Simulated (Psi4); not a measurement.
**HF/3-21G run of CH4FGeN (SMILES [H]/N=[C](/F)[GeH3])**

Aim: the vertical singlet–triplet gap of CH4FGeN at HF/3-21G, from 2 runs. 

The calculation is run with Psi4 1.11.

### 1 The structure to begin with

CH4FGeN has 8 atoms, charge 0, and is taken as a singlet. SMILES: `[H]/N=[C](/F)[GeH3]`. The shape is that of a PBE0-D4/def2-TZVP optimisation.

Bond lengths: N1–C2 1.246 Å, C2–F3 1.346 Å, C2–Ge4 1.978 Å, N1–H5 1.016 Å, Ge4–H6 1.532 Å, Ge4–H7 1.534 Å, Ge4–H8 1.532 Å. Angles: N1–C2–F3 117.4°, N1–C2–Ge4 131.1°, F3–C2–Ge4 111.5°, C2–N1–H5 111.2°, C2–Ge4–H6 108.9°, C2–Ge4–H7 106.6°, C2–Ge4–H8 108.9°, H6–Ge4–H7 111.0°, H6–Ge4–H8 110.4°, H7–Ge4–H8 111.0°.

### 2 Energy and forces at HF/3-21G

Input file ch4fgen.inp:

```
memory 2200 mb

molecule m {
  0 1
  N      1.895900     0.222300    -0.348500
  C      0.908100     0.027300     0.385600
  F      1.137400    -0.127100     1.702400
  Ge    -1.019900    -0.103800    -0.035500
  H      1.617200     0.325400    -1.319900
  H     -1.766200     1.006900     0.710300
  H     -1.149700     0.071600    -1.553900
  H     -1.530700    -1.479600     0.403700
  symmetry c1
  no_reorient
  no_com
}

set {
  basis         3-21G
  puream        true
  e_convergence 1e-09
  d_convergence 1e-08
  scf_type      pk
}

result = gradient('hf')
print_variables()
```

The run is started by

```
$ psi4 -n 1 ch4fgen.inp ch4fgen.out
```

ch4fgen.out:

```text
[...]
  Running in c1 symmetry.
[...]
  Nuclear repulsion =  257.992179624617791
[...]
  Multiplicity = 1
[...]
  Nalpha       = 29
  Nbeta        = 29
[...]
    Number of basis functions: 57
[...]
   @RHF iter   1: -2257.75284268935638   -4.04932e+00   1.60819e-02 ADIIS/DIIS
[...]
   @RHF iter  12: -2258.31492249374605   -9.54969e-12   6.41626e-09 DIIS
[...]
    Orbital Energies [Eh]
    ---------------------
    Doubly Occupied:
       1A   -402.733009     2A    -51.959782     3A    -45.971453
       4A    -45.971325     5A    -45.971132     6A    -26.169391
       7A    -15.496935     8A    -11.309421     9A     -7.180758
      10A     -5.134656    11A     -5.134310    12A     -5.134014
      13A     -1.615116    14A     -1.583356    15A     -1.582465
      16A     -1.582243    17A     -1.580591    18A     -1.580521
      19A     -1.248306    20A     -0.848155    21A     -0.783590
      22A     -0.699123    23A     -0.677510    24A     -0.644835
      25A     -0.559687    26A     -0.503447    27A     -0.497149
      28A     -0.443730    29A     -0.416822
[...]
  @RHF Final Energy: -2258.31492249374605
   => Energetics <=
    Nuclear Repulsion Energy =            257.9921796246177905
    One-Electron Energy =               -3662.5885405038497993
    Two-Electron Energy =                1146.2814383854865810
    Total Energy =                      -2258.3149224937455983
[...]
 Multipole Moments:
 ------------------------------------------------------------------------------------
     Multipole            Electronic (a.u.)      Nuclear  (a.u.)        Total (a.u.)
 ------------------------------------------------------------------------------------
 L = 1.  Multiply by 2.5417464519 to convert [e a0] to [Debye]
 Dipole X            :         11.1020789          -12.3015502           -1.1994713
 Dipole Y            :          5.3299513           -5.3314843           -0.0015331
 Dipole Z            :        -24.1037423           23.2434424           -0.8602999
 Magnitude           :                                                    1.4760927
[...]
  -Total Gradient:
     Atom            X                  Y                   Z
    ------   -----------------  -----------------  -----------------
       1        0.020230978223     0.001474193842     0.003721277816
       2       -0.005644182319    -0.003375719153     0.021355711984
       3        0.000716713882     0.002844110853    -0.020933199120
       4       -0.001945331337     0.000359925985    -0.004199443557
       5       -0.010255310137    -0.000931463497    -0.000451478595
       6       -0.001208128196     0.000344095699     0.000193439517
       7       -0.000753696139    -0.000112653160     0.000211959821
       8       -0.001141043956    -0.000602490601     0.000101732138
[...]
```

Run time: 1.8 s. Hardware: 1 thread of Intel Xeon 6975P-C (Granite Rapids), shared host; peak memory 0.21 GiB.

### 3 The triplet

Input file run_ase.py:

```python
import numpy as np
from ase.calculators.psi4 import Psi4
from ase import Atoms

mol = Atoms(['N', 'C', 'F', 'Ge', 'H', 'H', 'H', 'H'], positions=[
    [1.895900, 0.222300, -0.348500],
    [0.908100, 0.027300, 0.385600],
    [1.137400, -0.127100, 1.702400],
    [-1.019900, -0.103800, -0.035500],
    [1.617200, 0.325400, -1.319900],
    [-1.766200, 1.006900, 0.710300],
    [-1.149700, 0.071600, -1.553900],
    [-1.530700, -1.479600, 0.403700],
])
calc = Psi4(atoms=mol, method='hf', basis='3-21G', memory='2200MB', num_threads=1, charge=0, multiplicity=3, label='calc', reference='uhf')
calc.psi4.set_options({'puream': True, 'e_convergence': 1e-09, 'd_convergence': 1e-08, 'scf_type': 'pk', 'maxiter': 100})
mol.calc = calc

forces = mol.get_forces()
print(f'energy: {mol.get_potential_energy():.6f} eV')
print('forces / eV A^-1')
print(np.round(forces, 5))
```

The run is started by

```
$ python run_ase.py
```

calc.dat, cut to the lines that bear on the results:

```text
[...]
  Running in c1 symmetry.
[...]
  Nuclear repulsion =  257.992179624617791
[...]
  Multiplicity = 3
[...]
  Nalpha       = 30
  Nbeta        = 28
[...]
    Number of basis functions: 57
[...]
   @UHF iter   1: -2257.63154983204186   -3.92802e+00   1.52039e-02 DIIS/ADIIS
[...]
   @UHF iter  19: -2258.16675701576742   -3.18323e-12   9.79480e-09 DIIS
[...]
   @S^2 Observed:                2.014818042E+00
[...]
  @UHF Final Energy: -2258.16675701576742
   => Energetics <=
    Nuclear Repulsion Energy =            257.9921796246177905
    One-Electron Energy =               -3663.0132825947093806
    Two-Electron Energy =                1146.8543459543243443
    Total Energy =                      -2258.1667570157674163
  UHF NO Occupations:
  HONO-2 :   28  A 1.9966656
  HONO-1 :   29  A 1.0000000
  HONO-0 :   30  A 1.0000000
  LUNO+0 :   31  A 0.0033344
  LUNO+1 :   32  A 0.0020050
[...]
 Multipole Moments:
 ------------------------------------------------------------------------------------
     Multipole            Electronic (a.u.)      Nuclear  (a.u.)        Total (a.u.)
 ------------------------------------------------------------------------------------
 L = 1.  Multiply by 2.5417464519 to convert [e a0] to [Debye]
 Dipole X            :         -5.1268292            4.8042873           -0.3225419
 Dipole Y            :         -0.5497202            0.6620271            0.1123069
 Dipole Z            :          0.3642168           -1.4420851           -1.0778683
 Magnitude           :                                                    1.1306840
[...]
  -Total Gradient:
     Atom            X                  Y                   Z
    ------   -----------------  -----------------  -----------------
       1       -0.068029447968    -0.025018206444     0.136624580635
       2        0.140476427039     0.026323654014    -0.092696146707
       3       -0.005807956769     0.005661930392    -0.046651839554
       4       -0.024735256683    -0.002140702818    -0.002580737503
       5       -0.046296368539    -0.005026994033     0.003977644761
       6        0.001642655001     0.000039388553    -0.000338556806
       7        0.001324923179    -0.000148337420     0.001981881146
       8        0.001425024545     0.000309267749    -0.000316826013
[...]
```

The script printed:

```text
energy: -61447.847333 eV
forces / eV A^-1
[[ 3.49821e+00  1.28649e+00 -7.02552e+00]
 [-7.22359e+00 -1.35362e+00  4.76663e+00]
 [ 2.98660e-01 -2.91150e-01  2.39893e+00]
 [ 1.27194e+00  1.10080e-01  1.32710e-01]
 [ 2.38065e+00  2.58500e-01 -2.04540e-01]
 [-8.44700e-02 -2.03000e-03  1.74100e-02]
 [-6.81300e-02  7.63000e-03 -1.01910e-01]
 [-7.32800e-02 -1.59000e-02  1.62900e-02]]
```

Run time: 2 s. Hardware: 1 thread of Intel Xeon 6975P-C (Granite Rapids), shared host; peak memory 0.25 GiB.

### 4 What came out

Level: HF/3-21G.

```
                                        quantity           value
                           singlet: total energy  -2258.31492 Eh
                          singlet: dipole moment          3.75 D
                            singlet: HOMO energy       -11.34 eV
                            singlet: LUMO energy         3.62 eV
                          singlet: HOMO–LUMO gap        14.96 eV
               singlet: largest force on an atom      1.149 eV/Å
                           triplet: total energy  -2258.16676 Eh
                          triplet: dipole moment          2.87 D
     triplet: HOMO energy (highest over α and β)        -6.56 eV
      triplet: LUMO energy (lowest over α and β)         0.94 eV
                                   triplet: ⟨S²⟩           2.015
               triplet: largest force on an atom      8.760 eV/Å
vertical energy of the triplet above the singlet        4.032 eV
```

In words: At this shape the triplet lies 4.03 eV (389 kJ/mol) above the singlet. The largest force (singlet) is 1.15 eV/Å: the shape isn't a stationary point for this species at this level.
